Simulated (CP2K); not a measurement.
**GFN1-xTB run of B2H2ClF (SMILES FBBCl)**

Aim: the energy change on altering one bond length of B2H2ClF at GFN1-xTB, from 2 runs. 

Program for the calculation: CP2K 2026.2.

1 further run of the same task is left out (set aside as unsound or not needed).

## 1. The molecule

B2H2ClF has 6 atoms, charge 0, and is taken as a singlet. As SMILES, `FBBCl`. The shape is that of a GFN2-xTB optimisation. This is one conformer, not always the lowest.

Bond lengths: F1–B2 1.318 Å, B2–B3 1.707 Å, B3–Cl4 1.693 Å, B2–H5 1.182 Å, B3–H6 1.179 Å. Angles: F1–B2–B3 121.4°, B2–B3–Cl4 122.1°, F1–B2–H5 113.2°, B3–B2–H5 125.3°, B2–B3–H6 122.8°, Cl4–B3–H6 115.1°.

## 2. Energy and forces at GFN1-xTB

File gas.inp:

```
&GLOBAL
  PROJECT_NAME gas
  RUN_TYPE ENERGY_FORCE
  PRINT_LEVEL MEDIUM
&END GLOBAL
&FORCE_EVAL
  METHOD QS
  &DFT
    &QS
      METHOD XTB
      EPS_DEFAULT 1.0E-10
      &XTB
        GFN_TYPE TBLITE
        &TBLITE
          METHOD GFN1
        &END TBLITE
        CHECK_ATOMIC_CHARGES F
      &END XTB
    &END QS
    &POISSON
      PERIODIC NONE
      POISSON_SOLVER ANALYTIC
    &END POISSON
    &SCF
      SCF_GUESS ATOMIC
      EPS_SCF 1.0E-07
      MAX_SCF 150
      ADDED_MOS 4
      &DIAGONALIZATION
        ALGORITHM STANDARD
      &END DIAGONALIZATION
      &MIXING
        METHOD DIRECT_P_MIXING
        ALPHA 0.4
      &END MIXING
    &END SCF
    &PRINT
      &MOMENTS
        PERIODIC F
        REFERENCE COM
        MAX_MOMENT 1
      &END MOMENTS
      &MO ON
        ENERGIES T
        OCCUPATION_NUMBERS T
        NDIGITS 6
        &EACH
          QS_SCF 0
        &END EACH
        ADD_LAST NUMERIC
      &END MO
      &HIRSHFELD OFF
      &END HIRSHFELD
    &END PRINT
  &END DFT
  &SUBSYS
    &CELL
      ABC 11.8 10.4 10.2
      PERIODIC NONE
    &END CELL
    &COORD
      UNIT bohr
      F      1.8272896    -2.2226392    -2.0640723
      B      1.5343253    -0.1937914    -0.6483083
      B     -1.2917034     0.4868123     0.7520354
      Cl    -3.8561940    -1.3960163     0.4139445
      H      3.3902065     1.0355510    -0.4763811
      H     -1.6039428     2.2901024     2.0228006
    &END COORD
    &TOPOLOGY
      &CENTER_COORDINATES
      &END CENTER_COORDINATES
    &END TOPOLOGY
  &END SUBSYS
  &PRINT
    &FORCES ON
    &END FORCES
  &END PRINT
&END FORCE_EVAL
```

The run is started by

```console
$ OMP_NUM_THREADS=1 cp2k.psmp -i gas.inp -o gas.out
```

The log of the run, shortened:

```text
CP2K| version string:                                       CP2K version 2026.2
[...]
 GLOBAL| Method name                                                        CP2K
[...]
 GLOBAL| Run type                                                   ENERGY_FORCE
[...]
                             - Atoms:                                          6
[...]
                             - Spherical basis functions:                     25
[...]
 Number of electrons:                                                         22
[...]
  *** SCF run converged in    13 steps ***
[...]
  Fermi energy:                                                -0.36379556228175
[...]
 TB_DIPOLE| Moment [Debye]          0.03247341       1.19789130       0.76297339
 TB_DIPOLE| Derivative [a.u.]       0.00000000       0.00000000       0.00000000
[...]
 ENERGY| Total FORCE_EVAL ( QS ) energy [hartree]            -13.306916073596746
 FORCES| Atomic forces [hartree/bohr]
 FORCES|   Atom     x               y               z               |f|
 FORCES|      1 -1.26039762E-03 -1.20758213E-02 -7.44339448E-03   1.42414249E-02
 FORCES|      2 -1.12325983E-02  1.32913796E-02  1.24763267E-02   2.14123974E-02
 FORCES|      3  2.65185679E-02  5.86004179E-03 -5.24800520E-03   2.76607319E-02
 FORCES|      4 -2.16870662E-02 -1.75099239E-02 -3.88986144E-03   2.81435126E-02
 FORCES|      5  4.72901009E-03  3.65079737E-03  7.59301575E-04   6.02232486E-03
 FORCES|      6  2.93248420E-03  6.78352649E-03  3.34563285E-03   8.11227184E-03
 FORCES| Sum    -7.37257477E-18 -1.28369537E-16 -7.37257477E-18
 FORCES| Total atomic force                                       1.28792266E-16
[...]
```

Run time: 1 s. Hardware: 1 thread of Intel Xeon Platinum 8488C (Sapphire Rapids), shared host; peak memory 0.19 GiB.

## 3. The distorted shape at the same level

File mol.inp:

```
&FORCE_EVAL
  METHOD QS
  &DFT
    &QS
      METHOD XTB
      EPS_DEFAULT 1.0E-10
      &XTB
        GFN_TYPE TBLITE
        &TBLITE
          METHOD GFN1
        &END
        CHECK_ATOMIC_CHARGES F
      &END
    &END
    &POISSON
      PERIODIC NONE
      POISSON_SOLVER ANALYTIC
    &END
    &SCF
      SCF_GUESS ATOMIC
      EPS_SCF 1.0E-07
      MAX_SCF 150
      ADDED_MOS 4
      &DIAGONALIZATION
        ALGORITHM STANDARD
      &END
      &MIXING
        METHOD DIRECT_P_MIXING
        ALPHA 0.4
      &END
    &END
    &PRINT
      &MOMENTS
        PERIODIC F
        REFERENCE COM
        MAX_MOMENT 1
      &END
      &MO ON
        ENERGIES T
        OCCUPATION_NUMBERS T
        NDIGITS 6
        &EACH
          QS_SCF 0
        &END
        ADD_LAST NUMERIC
      &END
      &HIRSHFELD OFF
      &END
    &END
  &END
  &SUBSYS
    &CELL
      ABC 11.8 10.7 10.4
      PERIODIC NONE
    &END
    &COORD
      UNIT bohr
      F      1.9365762    -2.8538020    -2.5088476
      B      1.6436120    -0.8249543    -1.0930837
      B     -1.1824168    -0.1443505     0.3072600
      Cl    -3.7469074    -2.0271791    -0.0308309
      H      3.4994931     0.4043882    -0.9211564
      H     -1.6039428     2.2901024     2.0228006
    &END
    &TOPOLOGY
      &CENTER_COORDINATES
      &END
    &END
  &END
  &PRINT
    &FORCES ON
    &END
  &END
&END

&GLOBAL
  PROJECT mol
  RUN_TYPE ENERGY_FORCE
  PRINT_LEVEL MEDIUM
&END
```

The run is started by

```console
$ OMP_NUM_THREADS=1 cp2k.psmp -i mol.inp -o mol.out
```

The log of the run, shortened:

```text
CP2K| version string:                                       CP2K version 2026.2
[...]
 GLOBAL| Method name                                                        CP2K
[...]
 GLOBAL| Run type                                                   ENERGY_FORCE
[...]
                             - Atoms:                                          6
[...]
                             - Spherical basis functions:                     25
[...]
 Number of electrons:                                                         22
[...]
  *** SCF run converged in    12 steps ***
[...]
  Fermi energy:                                                -0.36785080319886
[...]
 TB_DIPOLE| Moment [Debye]          0.13476181       0.60754405       0.34736775
 TB_DIPOLE| Derivative [a.u.]       0.00000000       0.00000000       0.00000000
[...]
 ENERGY| Total FORCE_EVAL ( QS ) energy [hartree]            -13.273654577223066
 FORCES| Atomic forces [hartree/bohr]
 FORCES|   Atom     x               y               z               |f|
 FORCES|      1 -3.74434922E-03 -1.05330129E-02 -5.60317095E-03   1.25044007E-02
 FORCES|      2 -8.16995190E-03  1.67944579E-02  1.37024358E-02   2.31637363E-02
 FORCES|      3  1.18536001E-02  5.08959524E-02  2.88213753E-02   5.96789534E-02
 FORCES|      4 -1.53890891E-02 -9.15802287E-03 -6.52834197E-04   1.79198113E-02
 FORCES|      5  3.81715739E-03  3.28533417E-03  8.32007973E-04   5.10454193E-03
 FORCES|      6  1.16326327E-02 -5.12847087E-02 -3.70998139E-02   6.43570950E-02
 FORCES| Sum     7.97972799E-17 -1.11022302E-16 -1.38777878E-17
 FORCES| Total atomic force                                       1.37426892E-16
[...]
```

Wall time 1 s (1 thread of Intel Xeon Platinum 8488C (Sapphire Rapids), shared host); peak memory 0.19 GiB.

## 4. Results

At GFN1-xTB:

| quantity | value |
| --- | --- |
| first shape: total energy | -13.30692 Eh |
| first shape: dipole moment (from atomic charges alone) | 1.42 D |
| first shape: HOMO energy | -11.60 eV |
| first shape: LUMO energy | -9.00 eV |
| first shape: HOMO–LUMO gap | 2.60 eV |
| first shape: largest force on an atom | 1.447 eV/Å |
| distorted shape: total energy | -13.27365 Eh |
| distorted shape: dipole moment (from atomic charges alone) | 0.71 D |
| distorted shape: HOMO energy | -11.56 eV |
| distorted shape: LUMO energy | -9.11 eV |
| distorted shape: HOMO–LUMO gap | 2.44 eV |
| distorted shape: largest force on an atom | 3.309 eV/Å |
| energy change with the B3–H6 bond stretched from 1.179 to 1.592 Å | 0.905 eV |

What this shows: With the B3–H6 bond stretched from 1.179 to 1.592 Å the energy rises by 0.91 eV (87.3 kJ/mol). The first shape isn't relaxed at this level, so the change isn't measured from a minimum. The largest force (first shape) is 1.45 eV/Å: the shape isn't a stationary point for this species at this level. The dipole (first shape) comes from point charges on the atoms alone, without atomic dipoles, so it is partial. The dipole (distorted shape) comes from point charges on the atoms alone, without atomic dipoles, so it is partial.
